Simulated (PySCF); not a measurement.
# CH5GeNO2: NMR shifts at several levels of theory

Aim: compute the NMR shifts of CH5GeNO2 (`[NH2][GeH2][C](=O)O`) at several levels, and see how far they spread and what each costs.

Computed with PySCF 2.14.0, with density-fitted response routines of our own, on a single molecule in the gas phase. Atoms are numbered from 0 throughout.

## (1) Starting geometry

10 atoms, charge 0, multiplicity 1; geometry from: GFN2-xTB. The atoms were then displaced at random by about 0.01 Å, so the start is not that level's minimum.

Bonds of the start (Å): N0–Ge1 1.78, Ge1–C2 1.99, C2–O3 1.23, C2–O4 1.35, N0–H5 1.03, N0–H6 1.03, Ge1–H7 1.48, Ge1–H8 1.48, O4–H9 0.98.

## (2) Optimising the geometry at PBE0-D3(BJ)/def2-SVP

The job: settings as JSON, then the geometry in Å.

```
{"job": {"xc": "PBE0", "basis": "def2-SVP", "d3": "d3bj", "grid": 1, "shake": 0.01, "kind": "geom"}, "charge": 0, "multiplicity": 1}
N     -1.668630     0.740670    -0.404920
Ge    -0.684170    -0.658060     0.087290
C      1.192690    -0.147060     0.505420
O      1.689070     0.178730     1.578110
O      1.937930    -0.160080    -0.614660
H     -1.428280     1.227330    -1.274680
H     -1.822730     1.477280     0.294380
H     -1.333550    -1.212650     1.299020
H     -0.691310    -1.579860    -1.065280
H      2.859410     0.112780    -0.425740
```

Command:

```sh
$ OMP_NUM_THREADS=1 python probes_run.py task.json out
```

The driver reads the jobs from task.json and runs them one after another.

Output:

```text
step   0  E = -2322.35500578  max force = 0.038433
step   1  E = -2322.36039342  max force = 0.014557
step   2  E = -2322.36068409  max force = 0.011434
step   3  E = -2322.36126687  max force = 0.003115
step   4  E = -2322.36128318  max force = 0.000523
step   5  E = -2322.36129116  max force = 0.000684
step   6  E = -2322.36129869  max force = 0.001528
step   7  E = -2322.36130398  max force = 0.001676
step   8  E = -2322.36131124  max force = 0.001135
step   9  E = -2322.36132112  max force = 0.000255
optimisation converged
```

Run time: 87 s. Hardware: 1 thread of Arm Neoverse N1, shared host; peak memory 0.46 GiB.

The steps of the relaxation:

```
step  energy from step 0 (eV)  largest force component (eV/Å)
   0                   0.0000                          1.9763
   1                  -0.1466                          0.7486
   2                  -0.1545                          0.5880
   3                  -0.1704                          0.1602
   4                  -0.1708                          0.0269
   5                  -0.1710                          0.0352
   6                  -0.1712                          0.0786
   7                  -0.1714                          0.0862
   8                  -0.1716                          0.0584
   9                  -0.1718                          0.0131
```

Distances of close pairs at the start and the end, largest changes first:

```
  bond  before (Å)  after (Å)  change (Å)
Ge1–H8       1.476      1.536      +0.060
N0–Ge1       1.780      1.831      +0.052
Ge1–H7       1.482      1.533      +0.051
 C2–O3       1.226      1.203      -0.023
Ge1–C2       1.990      2.004      +0.014
 N0–H6       1.027      1.017      -0.011
 N0–H5       1.025      1.017      -0.009
 O4–H9       0.979      0.974      -0.005
```

The next job starts from the end point, and lists it.

```csv
at the end point,value
point group (found at 0.08 Å tolerance),C1
"rotational constants (GHz, main isotopes)","6.028, 1.962, 1.875"
dipole moment (D),1.56
```

## (3) NMR shieldings: PBE0/pcSseg-2

The job: settings as JSON, then the geometry in Å.

```
{"job": {"kind": "nmr", "xc": "PBE0", "basis": "pcSseg-2", "pop": false}, "charge": 0, "multiplicity": 1}
N     -1.667735     0.875668    -0.466591
Ge    -0.717069    -0.618551    -0.000283
C      1.173441    -0.184028     0.502633
O      1.501473     0.252324     1.574336
O      2.045946    -0.372750    -0.499483
H     -1.330266     1.351878    -1.298998
H     -1.771208     1.558087     0.279995
H     -1.371423    -1.209443     1.254361
H     -0.730944    -1.577223    -1.199981
H      2.918913    -0.096689    -0.166575
```

With the program's defaults for keys left out, this is: GIAO PBE0/pcSseg-2 NMR shielding, non-relativistic, gas phase.

Output:

```text
coarse grid: 40440 points
cycle   1  E = -2322.7341116269  dE = -3.381e-02  |g| = 1.392e+00  |ddm| = 2.232e+00
cycle   2  E = -2322.2426212742  dE =  4.915e-01  |g| = 2.158e+00  |ddm| = 1.416e+00
cycle   3  E = -2322.9117853096  dE = -6.692e-01  |g| = 4.559e-01  |ddm| = 1.109e+00
cycle   4  E = -2322.9460911412  dE = -3.431e-02  |g| = 1.509e-01  |ddm| = 2.471e-01
cycle   5  E = -2322.9493883430  dE = -3.297e-03  |g| = 3.720e-02  |ddm| = 7.199e-02
cycle   6  E = -2322.9496400649  dE = -2.517e-04  |g| = 9.838e-03  |ddm| = 2.139e-02
cycle   7  E = -2322.9496530660  dE = -1.300e-05  |g| = 2.001e-03  |ddm| = 5.576e-03
cycle   8  E = -2322.9496537960  dE = -7.300e-07  |g| = 6.931e-04  |ddm| = 1.689e-03
final grid: 84520 points
cycle   9  E = -2322.9496504615  dE =  7.299e-08  |g| = 1.013e-03  |ddm| = 1.736e-03
cycle  10  E = -2322.9496500982  dE =  3.633e-07  |g| = 1.710e-03  |ddm| = 1.315e-03
cycle  11  E = -2322.9496506577  dE = -5.595e-07  |g| = 2.355e-04  |ddm| = 8.378e-04
cycle  12  E = -2322.9496506678  dE = -1.006e-08  |g| = 3.335e-05  |ddm| = 1.192e-04
cycle  13  E = -2322.9496506680  dE = -2.156e-10  |g| = 4.776e-06  |ddm| = 1.943e-05
converged SCF energy = -2322.9496506680

GIAO shielding tensors (ppm)
atom      isotropic    diamagn.    paramagn.     s11        s22        s33       span
  0 N      258.559     316.857     -58.298    238.282    262.931    274.464     36.181
  1 Ge    1449.779    2756.092   -1306.313   1399.157   1422.902   1527.278    128.121
  2 C       -7.158     250.333    -257.491   -114.315     20.748     72.092    186.406
  3 O     -150.271     394.359    -544.630   -439.312   -241.209    229.708    669.020
  4 O       91.865     387.554    -295.688    -83.278    121.280    237.594    320.872
  5 H       31.246      31.491      -0.245     23.382     27.230     43.126     19.744
  6 H       31.022      31.282      -0.261     23.222     26.935     42.908     19.686
  7 H       26.598      28.939      -2.341     20.803     21.989     37.001     16.198
  8 H       26.280      28.867      -2.587     20.235     21.864     36.741     16.506
  9 H       25.075      29.903      -4.829     19.101     23.420     32.703     13.602
```

Run time: 68 s. Hardware: 1 thread of Arm Neoverse N1, shared host; peak memory 1.1 GiB.

Shifts follow as δ = σ(reference) − σ, with reference shieldings (ppm) from runs at the same level and on the same kind of geometry: ¹H TMS 31.25, ¹³C TMS 184.1, ¹⁵N NH3 261.7, ¹⁷O H2O 328.2, ⁷³Ge GeMe4 1337. The references are single molecules in the gas phase, so shifts against H2O, NH3, PH3, H3PO4 or CFCl3 are not on the usual liquid scales and can be off by tens of ppm. Atoms listed in one row are averaged.

```csv
atoms,environment,σ (ppm),δ (ppm)
C2,carbonyl carbon,-7.2,191.3
H9,hydrogen on an acid hydroxyl oxygen,25.07,6.17
"H7, H8","hydrogen on a germanium bonded to C, N",26.44,4.81
"H5, H6",hydrogen on a nitrogen bonded to Ge,31.13,0.11
N0,"nitrogen bonded to Ge, 2 H",258.6,3.1
Ge1,"germanium bonded to C, N, 2 H",1450,-113
O3,carbonyl oxygen,-150.3,478.4
O4,acid hydroxyl oxygen,91.9,236.3
```

## (4) Nuclear shieldings: mPW1PW91/pcSseg-2

The job, as its differences from that of step 3:

```diff
@@ -1,2 +1,2 @@
-{"job": {"kind": "nmr", "xc": "PBE0", "basis": "pcSseg-2", "pop": false}, "charge": 0, "multiplicity": 1}
+{"job": {"kind": "nmr", "xc": "mPW1PW91", "basis": "pcSseg-2", "pop": false}, "charge": 0, "multiplicity": 1}
 N     -1.667735     0.875668    -0.466591
```

Level: GIAO mPW1PW91/pcSseg-2 NMR shielding, non-relativistic, gas phase.

Output:

```text
coarse grid: 40440 points
cycle   1  E = -2323.3654627160  dE = -2.586e-02  |g| = 1.397e+00  |ddm| = 2.228e+00
cycle   2  E = -2322.8587443096  dE =  5.067e-01  |g| = 2.178e+00  |ddm| = 1.435e+00
cycle   3  E = -2323.5487022824  dE = -6.900e-01  |g| = 4.562e-01  |ddm| = 1.124e+00
cycle   4  E = -2323.5830427412  dE = -3.434e-02  |g| = 1.529e-01  |ddm| = 2.479e-01
cycle   5  E = -2323.5864389021  dE = -3.396e-03  |g| = 3.677e-02  |ddm| = 7.290e-02
cycle   6  E = -2323.5866864052  dE = -2.475e-04  |g| = 9.983e-03  |ddm| = 2.163e-02
cycle   7  E = -2323.5866999189  dE = -1.351e-05  |g| = 2.079e-03  |ddm| = 5.640e-03
cycle   8  E = -2323.5867006981  dE = -7.792e-07  |g| = 7.044e-04  |ddm| = 1.724e-03
final grid: 84520 points
cycle   9  E = -2323.5866932462  dE =  5.616e-08  |g| = 1.004e-03  |ddm| = 2.029e-03
cycle  10  E = -2323.5866928972  dE =  3.490e-07  |g| = 1.687e-03  |ddm| = 1.298e-03
cycle  11  E = -2323.5866934366  dE = -5.394e-07  |g| = 2.451e-04  |ddm| = 8.261e-04
cycle  12  E = -2323.5866934474  dE = -1.079e-08  |g| = 3.526e-05  |ddm| = 1.247e-04
cycle  13  E = -2323.5866934476  dE = -2.387e-10  |g| = 5.339e-06  |ddm| = 2.047e-05
converged SCF energy = -2323.5866934476

GIAO shielding tensors (ppm)
atom      isotropic    diamagn.    paramagn.     s11        s22        s33       span
  0 N      257.406     316.550     -59.144    237.204    261.704    273.309     36.106
  1 Ge    1443.707    2756.508   -1312.801   1393.144   1416.986   1520.991    127.847
  2 C       -8.091     250.434    -258.525   -115.618     20.042     71.304    186.921
  3 O     -151.935     394.292    -546.227   -442.625   -243.808    230.626    673.251
  4 O       91.497     387.413    -295.916    -84.158    121.591    237.059    321.217
  5 H       31.283      31.456      -0.173     23.454     27.295     43.101     19.648
  6 H       31.064      31.248      -0.185     23.294     27.004     42.893     19.599
  7 H       26.654      28.982      -2.328     20.866     22.043     37.052     16.186
  8 H       26.341      28.909      -2.568     20.304     21.923     36.798     16.494
  9 H       25.121      29.908      -4.787     19.196     23.414     32.754     13.558
```

It took 68 s on 1 thread of Arm Neoverse N1, shared host; peak memory 1.1 GiB.

This run: δ C2 191.6, N0 3.1, Ge1 -113, O3 479.0, H9 6.17, H7 4.80 ppm (means over like atoms).

## (5) Shielding tensors: WP04/pcSseg-2

The job, as its differences from that of step 4:

```diff
@@ -1,2 +1,2 @@
-{"job": {"kind": "nmr", "xc": "mPW1PW91", "basis": "pcSseg-2", "pop": false}, "charge": 0, "multiplicity": 1}
+{"job": {"kind": "nmr", "xc": "WP04", "basis": "pcSseg-2", "pop": false}, "charge": 0, "multiplicity": 1}
 N     -1.667735     0.875668    -0.466591
```

With the program's defaults for keys left out, this is: GIAO WP04/pcSseg-2 NMR shielding, non-relativistic, gas phase.

Output:

```text
coarse grid: 40440 points
cycle   1  E = -2339.3891880396  dE =  8.618e-02  |g| = 1.487e+00  |ddm| = 2.218e+00
cycle   2  E = -2338.0653280206  dE =  1.324e+00  |g| = 2.880e+00  |ddm| = 2.227e+00
cycle   3  E = -2339.6754601321  dE = -1.610e+00  |g| = 6.319e-01  |ddm| = 1.884e+00
cycle   4  E = -2339.7396684087  dE = -6.421e-02  |g| = 2.897e-01  |ddm| = 3.951e-01
cycle   5  E = -2339.7534477027  dE = -1.378e-02  |g| = 5.943e-02  |ddm| = 1.347e-01
cycle   6  E = -2339.7541683353  dE = -7.206e-04  |g| = 1.830e-02  |ddm| = 4.964e-02
cycle   7  E = -2339.7542334822  dE = -6.515e-05  |g| = 4.407e-03  |ddm| = 1.324e-02
cycle   8  E = -2339.7542364534  dE = -2.971e-06  |g| = 2.214e-03  |ddm| = 3.298e-03
final grid: 84520 points
cycle   9  E = -2339.7542201701  dE =  2.058e-06  |g| = 3.971e-03  |ddm| = 4.180e-03
cycle  10  E = -2339.7542122779  dE =  7.892e-06  |g| = 7.477e-03  |ddm| = 5.377e-03
cycle  11  E = -2339.7542231828  dE = -1.090e-05  |g| = 7.669e-04  |ddm| = 3.566e-03
cycle  12  E = -2339.7542232871  dE = -1.043e-07  |g| = 7.469e-05  |ddm| = 3.364e-04
cycle  13  E = -2339.7542232879  dE = -7.071e-10  |g| = 1.447e-05  |ddm| = 3.675e-05
converged SCF energy = -2339.7542232879

GIAO shielding tensors (ppm)
atom      isotropic    diamagn.    paramagn.     s11        s22        s33       span
  0 N      239.252     317.617     -78.365    220.748    246.271    250.738     29.990
  1 Ge    1405.885    2761.466   -1355.581   1359.812   1381.265   1476.580    116.768
  2 C      -22.644     252.109    -274.753   -133.709      7.979     57.798    191.507
  3 O     -153.447     394.855    -548.302   -439.495   -250.824    229.980    669.475
  4 O       84.515     389.069    -304.555    -94.500    120.307    227.736    322.235
  5 H       31.400      31.823      -0.423     24.141     27.762     42.297     18.155
  6 H       31.208      31.586      -0.378     23.987     27.506     42.131     18.144
  7 H       27.440      29.474      -2.034     21.826     22.913     37.581     15.755
  8 H       27.154      29.407      -2.253     21.289     22.812     37.360     16.070
  9 H       25.245      30.046      -4.801     19.812     23.314     32.609     12.797
```

It took 68 s on 1 thread of Arm Neoverse N1, shared host; peak memory 1.1 GiB.

This run: δ C2 194.7, N0 5.5, Ge1 -124, O3 467.5, H9 6.37, H7 4.31 ppm (means over like atoms).

## (6) NMR shieldings: B97-2/pcSseg-2

The job, as its differences from that of step 5:

```diff
@@ -1,2 +1,2 @@
-{"job": {"kind": "nmr", "xc": "WP04", "basis": "pcSseg-2", "pop": false}, "charge": 0, "multiplicity": 1}
+{"job": {"kind": "nmr", "xc": "B97-2", "basis": "pcSseg-2", "pop": false}, "charge": 0, "multiplicity": 1}
 N     -1.667735     0.875668    -0.466591
```

Method: GIAO B97-2/pcSseg-2 NMR shielding, non-relativistic, gas phase.

Output:

```text
coarse grid: 40440 points
cycle   1  E = -2323.7168724729  dE = -3.346e-02  |g| = 1.321e+00  |ddm| = 2.227e+00
cycle   2  E = -2323.1523870380  dE =  5.645e-01  |g| = 2.167e+00  |ddm| = 1.496e+00
cycle   3  E = -2323.8939243195  dE = -7.415e-01  |g| = 4.644e-01  |ddm| = 1.190e+00
cycle   4  E = -2323.9296329960  dE = -3.571e-02  |g| = 1.687e-01  |ddm| = 2.636e-01
cycle   5  E = -2323.9340081758  dE = -4.375e-03  |g| = 3.717e-02  |ddm| = 8.007e-02
cycle   6  E = -2323.9342675661  dE = -2.594e-04  |g| = 1.051e-02  |ddm| = 2.373e-02
cycle   7  E = -2323.9342833207  dE = -1.575e-05  |g| = 2.406e-03  |ddm| = 6.372e-03
cycle   8  E = -2323.9342843305  dE = -1.010e-06  |g| = 8.352e-04  |ddm| = 1.948e-03
final grid: 84520 points
cycle   9  E = -2323.9342885179  dE =  1.209e-07  |g| = 1.257e-03  |ddm| = 2.184e-03
cycle  10  E = -2323.9342879742  dE =  5.437e-07  |g| = 2.078e-03  |ddm| = 1.675e-03
cycle  11  E = -2323.9342888245  dE = -8.503e-07  |g| = 2.935e-04  |ddm| = 1.061e-03
cycle  12  E = -2323.9342888400  dE = -1.548e-08  |g| = 4.693e-05  |ddm| = 1.517e-04
cycle  13  E = -2323.9342888404  dE = -4.138e-10  |g| = 4.676e-06  |ddm| = 2.617e-05
converged SCF energy = -2323.9342888404

GIAO shielding tensors (ppm)
atom      isotropic    diamagn.    paramagn.     s11        s22        s33       span
  0 N      256.042     316.850     -60.809    235.974    260.842    271.308     35.334
  1 Ge    1444.128    2757.322   -1313.195   1393.770   1416.861   1521.752    127.983
  2 C       -4.273     250.908    -255.181   -108.887     24.160     71.908    180.795
  3 O     -138.847     394.663    -533.509   -418.100   -228.725    230.285    648.385
  4 O       94.637     387.677    -293.040    -76.749    123.385    237.275    314.024
  5 H       31.346      31.606      -0.260     23.610     27.402     43.028     19.419
  6 H       31.125      31.393      -0.269     23.448     27.113     42.813     19.365
  7 H       26.759      29.134      -2.375     21.006     22.191     37.080     16.073
  8 H       26.440      29.064      -2.623     20.435     22.060     36.825     16.391
  9 H       25.222      29.894      -4.672     19.336     23.534     32.796     13.460
```

It took 69 s on 1 thread of Arm Neoverse N1, shared host; peak memory 1.1 GiB.

This run: δ C2 187.7, N0 3.6, Ge1 -116, O3 465.1, H9 6.14, H7 4.76 ppm (means over like atoms).

## (7) NMR shieldings: BHandHLYP/pcSseg-2

The job, as its differences from that of step 6:

```diff
@@ -1,2 +1,2 @@
-{"job": {"kind": "nmr", "xc": "B97-2", "basis": "pcSseg-2", "pop": false}, "charge": 0, "multiplicity": 1}
+{"job": {"kind": "nmr", "xc": "BHandHLYP", "basis": "pcSseg-2", "pop": false}, "charge": 0, "multiplicity": 1}
 N     -1.667735     0.875668    -0.466591
```

Method: GIAO BHandHLYP/pcSseg-2 NMR shielding, non-relativistic, gas phase.

Output:

```text
coarse grid: 40440 points
cycle   1  E = -2323.1281287366  dE = -4.467e-02  |g| = 1.240e+00  |ddm| = 2.214e+00
cycle   2  E = -2322.9767557316  dE =  1.514e-01  |g| = 1.544e+00  |ddm| = 1.061e+00
cycle   3  E = -2323.3107575337  dE = -3.340e-01  |g| = 2.225e-01  |ddm| = 6.915e-01
cycle   4  E = -2323.3181897496  dE = -7.432e-03  |g| = 9.746e-02  |ddm| = 1.247e-01
cycle   5  E = -2323.3196303015  dE = -1.441e-03  |g| = 1.080e-02  |ddm| = 4.254e-02
cycle   6  E = -2323.3196578889  dE = -2.759e-05  |g| = 4.837e-03  |ddm| = 9.124e-03
cycle   7  E = -2323.3196624484  dE = -4.560e-06  |g| = 1.564e-03  |ddm| = 3.432e-03
final grid: 84520 points
cycle   8  E = -2323.3196559708  dE = -3.050e-07  |g| = 1.600e-03  |ddm| = 1.968e-03
cycle   9  E = -2323.3196557761  dE =  1.947e-07  |g| = 2.018e-03  |ddm| = 1.524e-03
cycle  10  E = -2323.3196564246  dE = -6.484e-07  |g| = 1.951e-04  |ddm| = 8.705e-04
cycle  11  E = -2323.3196564323  dE = -7.773e-09  |g| = 1.107e-04  |ddm| = 1.180e-04
cycle  12  E = -2323.3196564359  dE = -3.607e-09  |g| = 2.314e-05  |ddm| = 1.229e-04
cycle  13  E = -2323.3196564361  dE = -1.314e-10  |g| = 9.707e-06  |ddm| = 2.103e-05
converged SCF energy = -2323.3196564361

GIAO shielding tensors (ppm)
atom      isotropic    diamagn.    paramagn.     s11        s22        s33       span
  0 N      260.402     316.355     -55.953    239.315    264.456    277.435     38.120
  1 Ge    1485.538    2754.540   -1269.002   1441.249   1463.977   1551.388    110.139
  2 C      -11.354     249.981    -261.335   -126.581     16.877     75.643    202.224
  3 O     -155.253     393.980    -549.233   -468.667   -241.905    244.813    713.479
  4 O      102.466     388.033    -285.567    -75.722    129.600    253.520    329.242
  5 H       31.373      31.690      -0.317     23.457     27.286     43.376     19.919
  6 H       31.163      31.474      -0.311     23.294     27.003     43.191     19.898
  7 H       26.944      28.898      -1.954     21.161     22.271     37.400     16.238
  8 H       26.690      28.802      -2.112     20.673     22.220     37.178     16.506
  9 H       25.198      29.968      -4.770     19.461     22.866     33.266     13.804
```

Run time: 71 s. Hardware: 1 thread of Arm Neoverse N1, shared host; peak memory 1.1 GiB.

This run: δ C2 195.6, N0 -0.6, Ge1 -114, O3 481.9, H9 6.25, H7 4.63 ppm (means over like atoms).

## (8) Nuclear shieldings: CAM-B3LYP/pcSseg-2

The job, as its differences from that of step 7:

```diff
@@ -1,2 +1,2 @@
-{"job": {"kind": "nmr", "xc": "BHandHLYP", "basis": "pcSseg-2", "pop": false}, "charge": 0, "multiplicity": 1}
+{"job": {"kind": "nmr", "xc": "CAM-B3LYP", "basis": "pcSseg-2", "pop": false}, "charge": 0, "multiplicity": 1}
 N     -1.667735     0.875668    -0.466591
```

With the program's defaults for keys left out, this is: GIAO CAM-B3LYP/pcSseg-2 NMR shielding, non-relativistic, gas phase.

Output:

```text
coarse grid: 40440 points
cycle   1  E = -2323.2839059075  dE = -2.597e-02  |g| = 1.440e+00  |ddm| = 2.224e+00
cycle   2  E = -2323.0112425497  dE =  2.727e-01  |g| = 1.945e+00  |ddm| = 1.228e+00
cycle   3  E = -2323.5068467649  dE = -4.956e-01  |g| = 2.812e-01  |ddm| = 8.258e-01
cycle   4  E = -2323.5181828776  dE = -1.134e-02  |g| = 1.269e-01  |ddm| = 1.529e-01
cycle   5  E = -2323.5205221285  dE = -2.339e-03  |g| = 1.347e-02  |ddm| = 5.106e-02
cycle   6  E = -2323.5205582804  dE = -3.615e-05  |g| = 6.149e-03  |ddm| = 1.075e-02
cycle   7  E = -2323.5205642749  dE = -5.995e-06  |g| = 1.823e-03  |ddm| = 3.759e-03
final grid: 84520 points
cycle   8  E = -2323.5205619468  dE = -1.180e-07  |g| = 2.135e-03  |ddm| = 2.190e-03
cycle   9  E = -2323.5205613335  dE =  6.133e-07  |g| = 2.961e-03  |ddm| = 1.935e-03
cycle  10  E = -2323.5205626431  dE = -1.310e-06  |g| = 2.940e-04  |ddm| = 1.172e-03
cycle  11  E = -2323.5205626573  dE = -1.427e-08  |g| = 8.645e-05  |ddm| = 1.351e-04
cycle  12  E = -2323.5205626597  dE = -2.307e-09  |g| = 2.612e-05  |ddm| = 9.970e-05
cycle  13  E = -2323.5205626599  dE = -2.196e-10  |g| = 1.315e-05  |ddm| = 3.338e-05
converged SCF energy = -2323.5205626599

GIAO shielding tensors (ppm)
atom      isotropic    diamagn.    paramagn.     s11        s22        s33       span
  0 N      258.465     316.250     -57.786    237.746    263.979    273.669     35.923
  1 Ge    1427.752    2754.901   -1327.149   1379.303   1402.880   1501.074    121.772
  2 C      -13.306     250.071    -263.378   -124.127     13.750     70.458    194.586
  3 O     -151.015     394.093    -545.108   -447.631   -240.016    234.602    682.233
  4 O       94.820     387.185    -292.365    -80.599    119.669    245.392    325.991
  5 H       31.288      31.753      -0.465     23.490     27.306     43.068     19.578
  6 H       31.065      31.552      -0.487     23.328     27.008     42.860     19.532
  7 H       26.685      28.602      -1.917     20.889     22.067     37.099     16.210
  8 H       26.392      28.512      -2.120     20.363     21.974     36.840     16.477
  9 H       25.120      30.319      -5.198     19.211     23.358     32.792     13.581
```

Run time: 97 s. Hardware: 1 thread of Arm Neoverse N1, shared host; peak memory 1.2 GiB.

Key values: δ C2 195.9, N0 3.4, Ge1 -114, O3 480.8, H9 6.22, H7 4.80 ppm (means over like atoms).

(Part 1 of 2 ends here.)
